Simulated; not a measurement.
**TaCu: a trial structure relaxed**

Where does TaCu go from the start given, NaTl (B32) type (Fd-3m, No. 227)?

Program: an electronic-structure code. Level of theory: DFT PBE, scalar-relativistic, plane waves, PAW. These are calculated values, not measurements.

## 1. The structure to begin with

Symmetry: Fd-3m, No. 227, cubic system. Conventional cell: a = 6.327 Å, b = 6.327 Å, c = 6.327 Å, α = 90.00°, β = 90.00°, γ = 90.00°. Around Ta (site symmetry -43m) lie 4 Ta at 2.74 Å and 4 Cu at 2.74 Å. Around Cu (site symmetry -43m) lie 4 Ta at 2.74 Å and 4 Cu at 2.74 Å.

Structure file:

```xyz
4
Lattice="0.0000 3.1637 3.1637 3.1637 0.0000 3.1637 3.1637 3.1637 0.0000" Properties=species:S:1:pos:R:3 pbc="T T T"
Ta    3.1637    3.1637    3.1637
Ta    4.7455    4.7455    4.7455
Cu    0.0000    0.0000    0.0000
Cu    1.5818    1.5818    1.5818
```

## 2. Quick check of gap, pressure and forces

input.yaml

```yaml
crystal:
  lattice:
    - [0.0, 3.1636921726, 3.1636921726]
    - [3.1636921726, 0.0, 3.1636921726]
    - [3.1636921726, 3.1636921726, 0.0]
  atoms:
    - { symbol: Ta, position: [0.5, 0.5, 0.5] }
    - { symbol: Ta, position: [0.75, 0.75, 0.75] }
    - { symbol: Cu, position: [0.0, 0.0, 0.0] }
    - { symbol: Cu, position: [0.25, 0.25, 0.25] }
basis:
  ecutwfc: 420
kpoints:
  mp_grid: { grid: [6, 6, 6] }
hamiltonian:
  xc: pbe
scf:
  occupations: { method: gaussian, width: 0.1 }
  lower_state_search: "off"
output:
  forces: true
  stress: true
  eigenvalues: true
```

Run with:

```
> dft run input.yaml --threads 1 --pin off --max-ram 2560MiB --backend cpu --events-out ev --progress --plain --runs-dir out
```

Log, shortened:

```text
[...]
SCF converged after 7 iterations
Free energy (F): -33112.906621 eV
[...]
E sigma→0 (E₀):  -33112.894195 eV
Entropy (-TS):   -0.024851 eV (-6.213 meV/atom)
Fermi energy:    17.015055 eV
[...]
--- Forces (eV/Å), atoms counted from 1 ---
  atom   1  Ta     0.00000000    -0.00000000     0.00000000
  atom   2  Ta     0.00000000    -0.00000000    -0.00000000
  atom   3  Cu     0.00000000     0.00000000     0.00000000
  atom   4  Cu     0.00000000     0.00000000     0.00000000
[...]
--- Stress (GPa, compression-positive) ---
       -1.021828      -0.000000       0.000000
       -0.000000      -1.021828       0.000000
        0.000000      -0.000000      -1.021828
  P = ⅓ Tr σ = -1.0218 GPa (-10.218 kbar)
--- Band table (eV; the first three rows and the last of 16) ---
[...]
```

Wall time 2.8 s (1 thread of Arm Neoverse V1, shared host); peak memory 0.34 GiB.

Read-out: pressure -1.0 GPa, largest force 0.00 eV/Å, gap on this mesh none (metal). By this gap the next run takes a mesh of 12×12×12.

## 3. Relaxing cell and atoms

Edit input.yaml of step 2 so:

```diff
@@ -13,3 +13,3 @@
 kpoints:
-  mp_grid: { grid: [6, 6, 6] }
+  mp_grid: { grid: [12, 12, 12] }
 hamiltonian:
@@ -18,3 +18,2 @@
   occupations: { method: gaussian, width: 0.1 }
-  lower_state_search: "off"
 output:
@@ -23 +22,10 @@
   eigenvalues: true
+  write_density: true
+  write_potential: true
+  elf: true
+  volumetric_format: npy
+relax:
+  adjacent_minimum: "off"
+  f_tol: 0.01
+  max_steps: 80
+  cell: { stress_tol: 0.05 }
```

Run with:

```
> dft run input.yaml --threads 1 --pin off --max-ram 2560MiB --backend cpu --events-out ev --progress --plain --runs-dir out
```

Log:

```text
Warning: RAYON_NUM_THREADS=1 ignored (pool sized by the plan → 1); use --threads N
Engine: dft, aarch64-unknown-linux-gnu
Pseudopotentials: kind: paw
Pseudopotential: Ta, paw, valence charge 13, recommended cutoff 420 eV (normal), Ta.paw
Pseudopotential: Cu, paw, valence charge 19, recommended cutoff 420 eV (normal), Cu.paw
Functional definition: PBE
  parameter kappa = 0.804
  parameter beta = 0.06672455060314922
  exchange = pbe_x(kappa = kappa, mu = beta*pi^2/3)
  correlation = pbe_c(beta = beta)
Crystal: 4 atoms, lattice volume = 63.330 Å³
Basis set: ecut = 420 eV, 1243 PW (Γ), exchange–correlation on 60×60×60 points (8 copies of the dense FFT grid, shifted against one another)
Bands: 39, of which v1, the nominal top of the filled ones, is band 32 counted from 1 (31 counted from 0)
Symmetry: 48 space group operations
Space group: Fd-3m (ITA 227), of the structure as read, at distance tolerance 4.0e-5 Å
k-points: 72 of 1728
Non-local potential: Ta, projectors of the file, l = 0: 3, l = 1: 2, l = 2: 2, l = 3: 1
Non-local potential: Cu, projectors of the file, l = 0: 3, l = 1: 2, l = 2: 3, l = 3: 1
PAW form: soft (Blöchl's): semilocal exchange-correlation on the pseudo side does not see the compensation charge
PAW one-centre angular grid: Ta, 590 points (default); XC on 64 Gauss nodes
PAW one-centre angular grid: Cu, 590 points (default); XC on 64 Gauss nodes
Initial density: superposition of atomic densities (neutral atoms: chi_scale 0, normalization atom), corrected by the library's trained network
Initial wavefunctions: pseudopotential atomic-orbital guess
Functional: x = pbe(κ = 0.804, μ = 0.2195149727645171), c = pbe(β = 0.06672455060314922)
SCF iter   1: F=—  HF=-33112.916251 eV  |F-HF|=—  |Δ(HF+E_count)|=         —  Δρ=5.30e-3  dr2=1.84e-2  ethr=1.77e-3  ⟨swp⟩=5.4  Hψ=9115  notcnv=0
preconditioner: auto → Kerker (q_TF=auto, 2.733 Å⁻¹)  [metal: Δε(μ)=0.009 eV  Ē_g=5.805 eV  σ=0.100 eV  W_gap=0.05  n_scr=14 (ndim 8)  ℏωp=26.4 eV  f_vac=0.000  D(μ)=5.17/eV (n_scr^D=58)]
SCF iter   2: F=—  HF=-33112.917837 eV  |F-HF|=—  |Δ(HF+E_count)|=   1.59e-3  Δρ=2.36e-3  dr2=3.60e-3  ethr=2.88e-5  ⟨swp⟩=2.1  Hψ=4498  notcnv=0
SCF iter   3: F=—  HF=-33112.917569 eV  |F-HF|=—  |Δ(HF+E_count)|=   2.67e-4  Δρ=1.33e-3  dr2=1.14e-3  ethr=5.63e-6  ⟨swp⟩=2.0  Hψ=3869  notcnv=0
SCF iter   4: F=—  HF=-33112.917439 eV  |F-HF|=—  |Δ(HF+E_count)|=   1.31e-4  Δρ=2.33e-4  dr2=1.54e-5  ethr=1.78e-6  ⟨swp⟩=2.1  Hψ=3496  notcnv=0
SCF iter   5: F=—  HF=-33112.917442 eV  |F-HF|=—  |Δ(HF+E_count)|=   3.64e-6  Δρ=6.75e-5  dr2=1.59e-6  ethr=2.40e-8  ⟨swp⟩=2.1  Hψ=3512  notcnv=0
SCF iter   6: F=—  HF=-33112.917442 eV  |F-HF|=—  |Δ(HF+E_count)|=   6.12e-8  Δρ=1.21e-5  dr2=4.46e-8  ethr=1.56e-10  ⟨swp⟩=10.2  Hψ=19454  notcnv=0
SCF iter   7: F=-33112.917442 eV  HF=-33112.917442 eV  |F-HF|=4.23e-9  |Δ(HF+E_count)|=   3.10e-8  Δρ=4.56e-6  dr2=1.18e-8  ethr=6.97e-11  ⟨swp⟩=7.4  Hψ=15772  notcnv=0
SCF 1 converged in 7 iterations: F = -33112.917442 eV  dr2 = 1.18e-8
relax step   1: F+E_penalty+E_count = -33112.91744245 eV  Δ(F+E_penalty+E_count) = +0.000e0 eV  max|allowed force component| = 1.041e-17 eV/Å  Δτ_max = 0.0000 Å  P = -1.038 GPa  Ω = 63.330 Å³  (7 SCF iters, dr2 threshold 1.00e-7 eV, accepted)
Crystal: 4 atoms, lattice volume = 62.483 Å³
Initial density: handed on by an earlier stage of this run
Initial wavefunctions: those handed on with the density
iter 1 solved again at ethr=7.43e-5 eV; its pass at ethr=3.10e-3 eV (dr2=4.75e-2 eV) is discarded
SCF iter   1: F=—  HF=-33112.923603 eV  |F-HF|=—  |Δ(HF+E_count)|=         —  Δρ=8.89e-3  dr2=4.69e-2  ethr=7.43e-5  ⟨swp⟩=1.0  Hψ=11618  notcnv=0
preconditioner: auto → Kerker (q_TF=auto, 2.739 Å⁻¹)  [metal: Δε(μ)=0.016 eV  Ē_g=5.775 eV  σ=0.100 eV  W_gap=0.09  n_scr=14 (ndim 8)  ℏωp=26.6 eV  f_vac=0.000  D(μ)=4.95/eV (n_scr^D=58)]
SCF iter   2: F=—  HF=-33112.919006 eV  |F-HF|=—  |Δ(HF+E_count)|=   4.60e-3  Δρ=1.97e-3  dr2=4.83e-3  ethr=7.32e-5  ⟨swp⟩=1.1  Hψ=2819  notcnv=0
SCF iter   3: F=—  HF=-33112.918071 eV  |F-HF|=—  |Δ(HF+E_count)|=   9.35e-4  Δρ=1.28e-3  dr2=1.77e-3  ethr=7.55e-6  ⟨swp⟩=1.0  Hψ=2811  notcnv=0
SCF iter   4: F=—  HF=-33112.917850 eV  |F-HF|=—  |Δ(HF+E_count)|=   2.21e-4  Δρ=2.62e-4  dr2=3.51e-5  ethr=2.77e-6  ⟨swp⟩=2.2  Hψ=3487  notcnv=0
SCF iter   5: F=—  HF=-33112.917878 eV  |F-HF|=—  |Δ(HF+E_count)|=   2.77e-5  Δρ=4.74e-5  dr2=2.47e-6  ethr=5.48e-8  ⟨swp⟩=2.0  Hψ=3815  notcnv=0
SCF iter   6: F=-33112.917879 eV  HF=-33112.917879 eV  |F-HF|=5.72e-8  |Δ(HF+E_count)|=   1.03e-6  Δρ=1.27e-5  dr2=1.26e-7  ethr=6.25e-10  ⟨swp⟩=10.4  Hψ=21345  notcnv=0
SCF 2 converged in 6 iterations: F = -33112.917879 eV  dr2 = 1.26e-7
  Residual-converged pass: ⟨swp⟩=1.0  Hψ=3097  notcnv=0  max |occ|·‖R‖ = 7.0e-9 eV (tolerance 1.0e-8 eV)  dr2=1.26e-7  dr2_onsite=1.19e-7  max |Δocc| = 7.6e-11
relax step   2: F+E_penalty+E_count = -33112.91787868 eV  Δ(F+E_penalty+E_count) = -4.362e-4 eV  max|allowed force component| = 3.238e-17 eV/Å  Δτ_max = 0.0000 Å  P = +1.030 GPa  Ω = 62.483 Å³  energy of the carried Pulay correction = +3.493e-4 eV  (6 SCF iters, dr2 threshold 4.00e-7 eV, accepted)
Crystal: 4 atoms, lattice volume = 62.902 Å³
iter 1 solved again at ethr=1.67e-5 eV; its pass at ethr=3.10e-3 eV (dr2=1.07e-2 eV) is discarded
SCF iter   1: F=—  HF=-33112.920436 eV  |F-HF|=—  |Δ(HF+E_count)|=         —  Δρ=4.32e-3  dr2=1.12e-2  ethr=1.67e-5  ⟨swp⟩=1.0  Hψ=9043  notcnv=0
preconditioner: auto → Kerker (q_TF=auto, 2.736 Å⁻¹)  [metal: Δε(μ)=0.010 eV  Ē_g=5.833 eV  σ=0.100 eV  W_gap=0.06  n_scr=14 (ndim 8)  ℏωp=26.5 eV  f_vac=0.000  D(μ)=5.06/eV (n_scr^D=58)]
SCF iter   2: F=—  HF=-33112.919292 eV  |F-HF|=—  |Δ(HF+E_count)|=   1.14e-3  Δρ=8.88e-4  dr2=1.05e-3  ethr=1.67e-5  ⟨swp⟩=1.8  Hψ=2879  notcnv=0
SCF iter   3: F=—  HF=-33112.919072 eV  |F-HF|=—  |Δ(HF+E_count)|=   2.20e-4  Δρ=6.05e-4  dr2=4.12e-4  ethr=1.64e-6  ⟨swp⟩=1.5  Hψ=3239  notcnv=0
SCF iter   4: F=—  HF=-33112.919021 eV  |F-HF|=—  |Δ(HF+E_count)|=   5.06e-5  Δρ=1.38e-4  dr2=8.18e-6  ethr=6.44e-7  ⟨swp⟩=2.4  Hψ=3701  notcnv=0
SCF iter   5: F=—  HF=-33112.919030 eV  |F-HF|=—  |Δ(HF+E_count)|=   9.21e-6  Δρ=2.79e-5  dr2=9.39e-7  ethr=1.28e-8  ⟨swp⟩=2.1  Hψ=4146  notcnv=0
SCF iter   6: F=-33112.919030 eV  HF=-33112.919030 eV  |F-HF|=1.30e-8  |Δ(HF+E_count)|=   1.51e-7  Δρ=6.46e-6  dr2=3.23e-8  ethr=6.25e-10  ⟨swp⟩=9.6  Hψ=18778  notcnv=0
SCF 3 converged in 6 iterations: F = -33112.919030 eV  dr2 = 3.23e-8
relax step   3: F+E_penalty+E_count = -33112.91903031 eV  Δ(F+E_penalty+E_count) = -1.152e-3 eV  max|allowed force component| = 7.228e-17 eV/Å  Δτ_max = 0.0000 Å  P = -0.011 GPa  Ω = 62.902 Å³  energy of the carried Pulay correction = +1.759e-4 eV  (6 SCF iters, dr2 threshold 4.00e-7 eV, accepted)
Initial wavefunctions: pseudopotential atomic-orbital guess (no wavefunctions were taken with the density)
iter 1 solved again at ethr=3.99e-8 eV; its pass at ethr=3.10e-3 eV (dr2=2.56e-5 eV) is discarded
SCF iter   1: F=—  HF=-33112.918864 eV  |F-HF|=—  |Δ(HF+E_count)|=         —  Δρ=1.64e-5  dr2=4.63e-8  ethr=3.99e-8  ⟨swp⟩=3.6  Hψ=16446  notcnv=0
preconditioner: auto → Kerker (q_TF=auto, 2.736 Å⁻¹)  [metal: Δε(μ)=0.016 eV  Ē_g=5.799 eV  σ=0.100 eV  W_gap=0.09  n_scr=14 (ndim 8)  ℏωp=26.5 eV  f_vac=0.000  D(μ)=5.05/eV (n_scr^D=58)]
SCF iter   2: F=—  HF=-33112.918861 eV  |F-HF|=—  |Δ(HF+E_count)|=   2.82e-6  Δρ=8.44e-6  dr2=1.47e-8  ethr=7.23e-11  ⟨swp⟩=2.8  Hψ=5046  notcnv=0
SCF iter   3: F=—  HF=-33112.918861 eV  |F-HF|=—  |Δ(HF+E_count)|=   4.73e-9  Δρ=4.15e-6  dr2=7.87e-9  ethr=2.29e-11  ⟨swp⟩=2.1  Hψ=3919  notcnv=0
SCF iter   4: F=—  HF=-33112.918861 eV  |F-HF|=—  |Δ(HF+E_count)|=  5.46e-10  Δρ=1.16e-6  dr2=6.64e-10  ethr=1.23e-11  ⟨swp⟩=1.8  Hψ=3475  notcnv=0
iter 5 did not close the SCF: its close was put off for the readings that it lacked (scf_convergence_deferred on its scf_iter line)
SCF iter   5: F=-33112.918861 eV  HF=-33112.918861 eV  |F-HF|=7.28e-12  |Δ(HF+E_count)|=  3.64e-11  Δρ=2.20e-7  dr2=1.34e-11  ethr=1.04e-12  ⟨swp⟩=2.1  Hψ=3246  notcnv=0
SCF iter   6: F=-33112.918861 eV  HF=-33112.918861 eV  |F-HF|=2.18e-11  |Δ(HF+E_count)|=    0.00e0  Δρ=1.19e-7  dr2=4.57e-12  ethr=1.00e-12  ⟨swp⟩=4.2  Hψ=11656  notcnv=0
SCF 4 converged in 6 iterations: F = -33112.918861 eV  dr2 = 4.57e-12
relax step   4: F+E_penalty+E_count = -33112.91886124 eV  Δ(F+E_penalty+E_count) = +1.691e-4 eV  max|allowed force component| = 7.459e-17 eV/Å  Δτ_max = 0.0000 Å  P = -0.011 GPa  Ω = 62.902 Å³  stress off target by 1.15e-2 GPa  SCF on the basis re-selected at this cell (its energy is not comparable with the rows above)  (6 SCF iters)
basis re-selected at this cell: Δ(F+E_penalty+E_count) = +1.691e-4 eV, ΔP = -0.000 GPa vs the last step (what re-selecting the basis moved, of the pressure what is left beyond the Pulay correction that the steps carried, after the strain that the cell walked since its last selection, with what the two solves' SCF thresholds leave and, on support functions, any second-order correction that the steps lacked; it is no measure of the basis error at this ecutwfc). This SCF's stress stands 1.15e-2 GPa from its target on what of the cell is left free (relax.cell.stress_tol is 5.00e-2 GPa) and its largest allowed force component is 7.46e-17 eV/Å (relax.f_tol is 1.00e-2 eV/Å): within both
SCF converged after 6 iterations
Free energy (F): -33112.918861 eV
Harris-Foulkes:  -33112.918861 eV  (|F-HF|=2.18e-11)
Internal energy: -33112.893595 eV  (E = F + TS)
E sigma→0 (E₀):  -33112.906228 eV
Entropy (-TS):   -0.025266 eV (-6.317 meV/atom)
Fermi energy:    17.171559 eV
--- Per-component energies (eV) ---
  E_band       = -973.617559
  E_kinetic    = 1328.561830
  E_local      = -10396.375055  (includes V_loc(G=0)·N_el)
  E_nonlocal   = 802.463732
  E_hartree    = 4522.871770
  E_xc         = -615.090408
  E_vxc        = -637.993282  (∫ρ·V_xc dr)
  E_paw        = -20111.816593  (= ΣΔE_a)
  E_vpaw       = -1116.019456  (= ΣTr[D̂ρ^β])
  E_aug_tail   = 0.000882  (compensation charges beyond the density's cutoff)
  E_ewald      = -8643.509753
  E_smearing   = -0.025266  (= −TS)
  E_closure    = 0.000000  (closes the sum)
  Σ components = -33112.918861   (vs F -33112.918861, Δ=0.00e0)
--- Forces (eV/Å), atoms counted from 1 ---
  atom   1  Ta     0.00000000     0.00000000     0.00000000
  atom   2  Ta    -0.00000000    -0.00000000    -0.00000000
  atom   3  Cu     0.00000000     0.00000000     0.00000000
  atom   4  Cu    -0.00000000    -0.00000000    -0.00000000
  max |Σ_I F_I| component: 3.01e-17 eV/Å
--- Stress (GPa, compression-positive) ---
       -0.011457       0.000000       0.000000
        0.000000      -0.011457      -0.000000
        0.000000       0.000000      -0.011457
  P = ⅓ Tr σ = -0.0115 GPa (-0.115 kbar)
--- Band table (eV; the first three rows and the last of 72) ---
  k-point 0: bands = ["-95.8871", "-95.8838", "-53.2471", "-53.2471", "-53.2471", "-53.2337", "-53.2337", "-53.2337", "-50.3603", "-50.1849", "-17.1474", "-17.1474", "-17.1474", "-16.5467", "-16.5467", "-16.5467", "8.5740", "12.6825", "12.6825", "13.6231", "13.6231", "13.6231", "13.7322", "13.7322", "13.7322", "14.4968", "14.4968", "15.8622", "15.8622", "15.8622", "17.1270", "17.1270", "18.1629", "18.1629", "18.1629", "22.0043", "22.0043", "22.3972", "23.4653"]
  k-point 1: bands = ["-95.8871", "-95.8839", "-53.2472", "-53.2472", "-53.2471", "-53.2338", "-53.2337", "-53.2337", "-50.3581", "-50.1872", "-17.1524", "-17.1524", "-17.1470", "-16.5481", "-16.5415", "-16.5415", "8.6792", "12.7198", "12.7198", "13.5291", "13.5987", "13.5987", "13.7562", "13.7562", "13.7723", "14.4934", "14.4934", "15.7811", "15.7811", "15.8522", "17.2226", "17.2226", "17.7894", "18.1211", "18.1211", "21.9719", "21.9719", "22.4248", "23.6353"]
  k-point 2: bands = ["-95.8869", "-95.8840", "-53.2474", "-53.2474", "-53.2469", "-53.2341", "-53.2335", "-53.2335", "-50.3517", "-50.1936", "-17.1657", "-17.1657", "-17.1458", "-16.5518", "-16.5277", "-16.5277", "8.9877", "12.8281", "12.8281", "13.3832", "13.5623", "13.5623", "13.7738", "13.7933", "13.7933", "14.4755", "14.4755", "15.6074", "15.6074", "15.7559", "17.0320", "17.3616", "17.3616", "18.0978", "18.0978", "21.8699", "21.8699", "22.4783", "23.9124"]
  k-point 71: bands = ["-95.8855", "-95.8855", "-53.2493", "-53.2493", "-53.2405", "-53.2405", "-53.2318", "-53.2318", "-50.2728", "-50.2728", "-17.2857", "-17.2857", "-16.8528", "-16.8528", "-16.4074", "-16.4074", "12.2143", "12.2143", "12.7260", "12.7260", "13.6645", "13.6645", "13.9050", "13.9050", "14.2186", "14.2186", "14.4620", "14.4620", "15.1120", "15.1120", "16.9674", "16.9674", "17.3240", "17.3240", "19.8800", "19.8800", "20.5376", "20.5376", "21.1667"]
--- Relaxed structure (3 steps of the walk, 3 accepted, 1 SCFs on fresh bases) ---
  F+E_penalty+E_count = -33112.91886124 eV   max|allowed force component| = 7.459e-17 eV/Å   (the final SCF, on the basis selected at the relaxed cell)
  cell:  # Å, volume = 62.9023 Å³
    - [-2.9457619565177645e-35, 3.156546145162308, 3.156546145162308]
    - [3.156546145162308, 1.4967655346630795e-34, 3.156546145162308]
    - [3.156546145162308, 3.156546145162308, 4.378835340769647e-35]
  atoms:
    - { symbol: Ta, position: [0.5, 0.5, 0.5] }
    - { symbol: Ta, position: [0.7500000000000001, 0.7500000000000001, 0.7500000000000001] }
    - { symbol: Cu, position: [-1.1570803799259346e-34, -2.8912147188079094e-35, 1.3029291827389998e-34] }
    - { symbol: Cu, position: [0.25, 0.25, 0.25] }
```

It took 50 s on 1 thread of Arm Neoverse V1, shared host; peak memory 0.44 GiB.

Step by step:

```csv
step,E - E(step 1) (eV/cell),largest force component (eV/Å),pressure (GPa),volume (Å³)
1,0.0000,0.0000,-1.04,63.33
2,-0.0004,0.0000,1.03,62.48
3,-0.0016,0.0000,-0.01,62.90
4,-0.0014,0.0000,-0.01,62.90
```

Step 1 is the start. Step 4 repeats the geometry before it on a plane-wave basis chosen anew for that cell, so its energy need not be comparable with the rows above.

Lengths and angles in the start's conventional setting:

|  | before | after | change |
| --- | --- | --- | --- |
| a (Å) | 6.327 | 6.313 | -0.2 % |
| b (Å) | 6.327 | 6.313 | -0.2 % |
| c (Å) | 6.327 | 6.313 | -0.2 % |
| volume (Å³/atom) | 15.83 | 15.73 | -0.7 % |
| shortest distance (Å) | 2.740 | 2.734 | -0.2 % |
| space group (0.01 Å) | Fd-3m | Fd-3m | same |

Forces and stress were held to the start's 48 operations: a distortion of lower symmetry was not tested.

Axes a, b and c in the maps are those of this run's conventional cell (a, b, c = 6.313, 6.313, 6.313 Å).

Density in a lattice plane of the grid's cell (edges 6.31 and 6.31 Å, at 0.000 of the third edge), which holds Ta and Cu.

Ten even steps from ' ' (0.18 e/Å³) to '@' (69.88 e/Å³):
```
==::                                          ::
                                                
                                                
                                                
                                                
                                                
                                                
                                                
                      ::==::                    
                    ..++@@++..                  
                      ::==::                    
                                                
                                                
                                                
                                                
                                                
                                                
                                                
==::                                          ::
@@++..                                      ..++
```
Columns run along the first of these edges and rows up along the second, over one cell in 24 and 20 even steps from the bottom left corner. Atoms in the plane (fractional): Ta at (0.00, 0.50), Ta at (0.50, 0.00), Cu at (0.00, 0.00), Cu at (0.50, 0.50).

ELF in the same plane.

Ten even steps from ' ' (0.03) to '@' (0.93):
```
##++::....----....==##++--++##==....----....::++
::::....::------::::++******++::::------::....::
......::----------::::::::::::::----------::....
::::----------------::......::----------------::
::----------::----------::----------::----------
....::----------------::::::----------------::..
::::::::----------::..........::----------::::::
****++::::------::....::::::....::------::::++**
--++##==....----....::++##++::....----....==##++
  ::**++....::::....--%%@@%%--....::::....++**::
--++##==....----....::++##++::....----....==##++
****++::::------::....::::::....::------::::++**
::::::::----------::..........::----------::::::
....::----------------::::::----------------::..
::----------::----------::----------::----------
::::----------------::......::----------------::
......::----------::::::::::::::----------::....
::::....::------::::++******++::::------::....::
##++::....----....==##++--++##==....----....::++
@@%%--....::::....++**::  ::**++....::::....--%%
```
Columns run along the first of these edges and rows up along the second, over one cell in 24 and 20 even steps from the bottom left corner. Atoms in the plane (fractional): Ta at (0.00, 0.50), Ta at (0.50, 0.00), Cu at (0.00, 0.00), Cu at (0.50, 0.50).

Both are smooth fields of the valence electrons: close to the nuclei they are not physical.

Maxima of ELF outside the ion cores: 0.47 on the Ta–Ta line, 1.4 Å from Ta.

[end of part 1 of 2]
